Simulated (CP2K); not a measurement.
**C3H5NSe (SMILES C=C/N=C\[SeH]): PM6**

Aim: the energy difference between two shapes of C3H5NSe at PM6, from 2 runs. 

Program for the calculation: CP2K 2026.2.

3 further runs of the same task are left out: 1 that didn't finish, 2 set aside as unsound or not needed.

## (1) The system as given

The species is C3H5NSe (10 atoms), meant as a singlet with charge 0. As SMILES, `C=C/N=C\[SeH]`. The shape comes from a force field and isn't a relaxed structure. This is one conformer, not always the lowest.

Bond lengths: C1–C2 1.379 Å, C2–N3 1.455 Å, N3–C4 1.352 Å, C4–Se5 1.853 Å, C1–H6 1.114 Å, C1–H7 1.030 Å, C2–H8 1.063 Å, C4–H9 1.125 Å, Se5–H10 1.495 Å. Some angles: C1–C2–N3 125.0°, C2–N3–C4 121.5°, N3–C4–Se5 127.6°, C1–C2–H8 116.3°, N3–C2–H8 118.5°, C2–C1–H6 115.6°, C2–C1–H7 121.9°, N3–C4–H9 112.4°, Se5–C4–H9 120.0°, C4–Se5–H10 91.0°.

## (2) A single-point energy at PM6

run.inp

```
&GLOBAL
  PROJECT run
  RUN_TYPE ENERGY
  PRINT_LEVEL MEDIUM
&END GLOBAL

&FORCE_EVAL
  METHOD QUICKSTEP
  &DFT
    CHARGE 0
    MULTIPLICITY 1
    &QS
      METHOD PM6
      EPS_DEFAULT 1.0E-10
      &SE
        &COULOMB
          CUTOFF [angstrom] 50
          RC_RANGE [angstrom] 0
        &END COULOMB
        &EXCHANGE
          CUTOFF [angstrom] 50
          RC_RANGE [angstrom] 0
        &END EXCHANGE
      &END SE
    &END QS
    &POISSON
      PERIODIC NONE
      POISSON_SOLVER ANALYTIC
    &END POISSON
    &SCF
      SCF_GUESS ATOMIC
      EPS_SCF 1.0E-07
      MAX_SCF 150
      &DIAGONALIZATION
        ALGORITHM STANDARD
      &END DIAGONALIZATION
      &MIXING
        METHOD DIRECT_P_MIXING
        ALPHA 0.4
      &END MIXING
    &END SCF
    &PRINT
      &MOMENTS
        PERIODIC F
        REFERENCE COM
        MAX_MOMENT 1
      &END MOMENTS
      &MO ON
        ENERGIES T
        OCCUPATION_NUMBERS T
        NDIGITS 6
        &EACH
          QS_SCF 0
        &END EACH
        ADD_LAST NUMERIC
      &END MO
      &HIRSHFELD OFF
      &END HIRSHFELD
    &END PRINT
  &END DFT
  &SUBSYS
    &CELL
      ABC [angstrom] 10.7 12.4 11.3
      PERIODIC NONE
    &END CELL
    &COORD
      C      0.402800    -1.307600     0.958800
      C     -0.443600    -1.101200    -0.110400
      N     -1.205400     0.115900    -0.348300
      C     -0.620200     1.334400    -0.310200
      Se     1.186600     1.717000    -0.154300
      H      0.499300    -0.454300     1.667700
      H      0.869100    -2.212000     1.117400
      H     -0.603600    -1.934000    -0.751100
      H     -1.363400     2.170300    -0.431000
      H      1.361400     1.620300    -1.635800
    &END COORD
    &TOPOLOGY
      &CENTER_COORDINATES
      &END CENTER_COORDINATES
    &END TOPOLOGY
  &END SUBSYS
&END FORCE_EVAL
```

Launch:

```console
$ OMP_NUM_THREADS=1 cp2k.psmp -i run.inp -o run.out
```

What it wrote:

```text
CP2K| version string:                                       CP2K version 2026.2
[...]
 GLOBAL| Method name                                                        CP2K
[...]
 GLOBAL| Run type                                                         ENERGY
[...]
                             - Atoms:                                         10
[...]
                             - Spherical basis functions:                     25
[...]
 Number of electrons:                                                         28
[...]
     1 P_Mix/Diag. 0.40E+00    0.0     0.95510698       -20.8035457184 -2.08E+01
[...]
    21 DIIS/Diag.  0.56E-07    0.0     0.00000008       -27.7250326479  4.97E-14
  *** SCF run converged in    21 steps ***
  Core-core repulsion energy [eV]:                           1856.76258013710799
  Core Hamiltonian energy [eV]:                             -1173.91670267334621
  Two-electron integral energy [eV]:                        -2874.56476656349605
  Electronic energy [eV]:                                   -2611.19908595509423
  Total energy [eV]:                                         -754.43650581798613
  Atomic reference energy [eV]:                               756.84841052383001
  Heat of formation [kcal/mol]:                                55.61984824184371
[...]
 SE_DIPOLE| Moment [Debye]         -1.46690173      -0.37259511       0.85891861
 SE_DIPOLE| Derivative [a.u.]       0.00000000       0.00000000       0.00000000
 ENERGY| Total FORCE_EVAL ( QS ) energy [hartree]            -27.725032647915576
[...]
```

Run time: 0.46 s. Hardware: 1 thread of Arm Neoverse N1, shared host; peak memory 0.14 GiB.

## (3) The distorted shape at the same level

molecule.inp

```
&GLOBAL
    PROJECT molecule
    RUN_TYPE ENERGY
    PRINT_LEVEL MEDIUM
&END
&FORCE_EVAL
    METHOD QS
    &DFT
        &QS
            METHOD PM6
            EPS_DEFAULT 1.0E-10
            &SE
                &COULOMB
                    CUTOFF [angstrom] 50
                    RC_RANGE [angstrom] 0
                &END
                &EXCHANGE
                    CUTOFF [angstrom] 50
                    RC_RANGE [angstrom] 0
                &END
            &END
        &END
        &POISSON
            PERIODIC NONE
            POISSON_SOLVER ANALYTIC
        &END
        ! SCF settings
        &SCF
            SCF_GUESS ATOMIC
            EPS_SCF 1.0E-07
            MAX_SCF 150
            &DIAGONALIZATION
                ALGORITHM STANDARD
            &END
            &MIXING
                METHOD DIRECT_P_MIXING
                ALPHA 0.4
            &END
        &END
        &PRINT
            &MOMENTS
                PERIODIC F
                REFERENCE COM
                MAX_MOMENT 1
            &END
            &MO ON
                ENERGIES T
                OCCUPATION_NUMBERS T
                NDIGITS 6
                &EACH
                    QS_SCF 0
                &END
                ADD_LAST NUMERIC
            &END
            &HIRSHFELD OFF
            &END
        &END
    &END
    ! atoms, cell and kinds
    &SUBSYS
        &CELL
            ABC 10.8 12.4 11.4
            PERIODIC NONE
        &END
        &COORD
            C      0.379262    -1.352144     0.791273
            C     -0.469470    -1.119271    -0.084989
            N     -1.248091     0.165120    -0.417536
            C     -0.609052     1.438008    -0.252303
            Se     1.170077     1.673287    -0.148952
            H      0.565030    -0.468160     1.777204
            H      0.887579    -2.206730     1.158750
            H     -0.562652    -1.928220    -0.730549
            H     -1.388983     2.155733    -0.572541
            H      1.444566     1.620471    -1.603842
        &END
        &TOPOLOGY
            &CENTER_COORDINATES
            &END
        &END
    &END
&END
```

Launch:

```console
$ OMP_NUM_THREADS=1 cp2k.psmp -i molecule.inp -o molecule.out
```

What it wrote:

```text
CP2K| version string:                                       CP2K version 2026.2
[...]
 GLOBAL| Method name                                                        CP2K
[...]
 GLOBAL| Run type                                                         ENERGY
[...]
                             - Atoms:                                         10
[...]
                             - Spherical basis functions:                     25
[...]
 Number of electrons:                                                         28
[...]
     1 P_Mix/Diag. 0.40E+00    0.0     0.94940530       -20.8278348426 -2.08E+01
[...]
    24 DIIS/Diag.  0.89E-07    0.0     0.00000008       -27.6464558813 -7.11E-15
  *** SCF run converged in    24 steps ***
  Core-core repulsion energy [eV]:                           1845.48240202404691
  Core Hamiltonian energy [eV]:                             -1172.31867282124631
  Two-electron integral energy [eV]:                        -2850.92410492282852
  Electronic energy [eV]:                                   -2597.78072528266057
  Total energy [eV]:                                         -752.29832325861366
  Atomic reference energy [eV]:                               756.84841052383001
  Heat of formation [kcal/mol]:                               104.92751333222353
[...]
 SE_DIPOLE| Moment [Debye]         -2.06208111      -0.50701660       0.37053232
 SE_DIPOLE| Derivative [a.u.]       0.00000000       0.00000000       0.00000000
 ENERGY| Total FORCE_EVAL ( QS ) energy [hartree]            -27.646455881271002
[...]
```

It took 0.46 s on 1 thread of Arm Neoverse N1, shared host; peak memory 0.14 GiB.

## (4) What came out

At PM6:

| quantity | value |
| --- | --- |
| first shape: total energy | -27.72503 Eh |
| first shape: dipole moment | 1.74 D |
| first shape: HOMO energy | -8.91 eV |
| first shape: heat of formation | 55.6 kcal/mol |
| distorted shape: total energy | -27.64646 Eh |
| distorted shape: dipole moment | 2.16 D |
| distorted shape: HOMO energy | -8.86 eV |
| distorted shape: heat of formation | 104.9 kcal/mol |
| energy change with the atoms displaced | 2.138 eV |

In words: With the atoms displaced the energy rises by 2.14 eV (49 kcal/mol). The first shape isn't relaxed at this level, so the change isn't measured from a minimum.
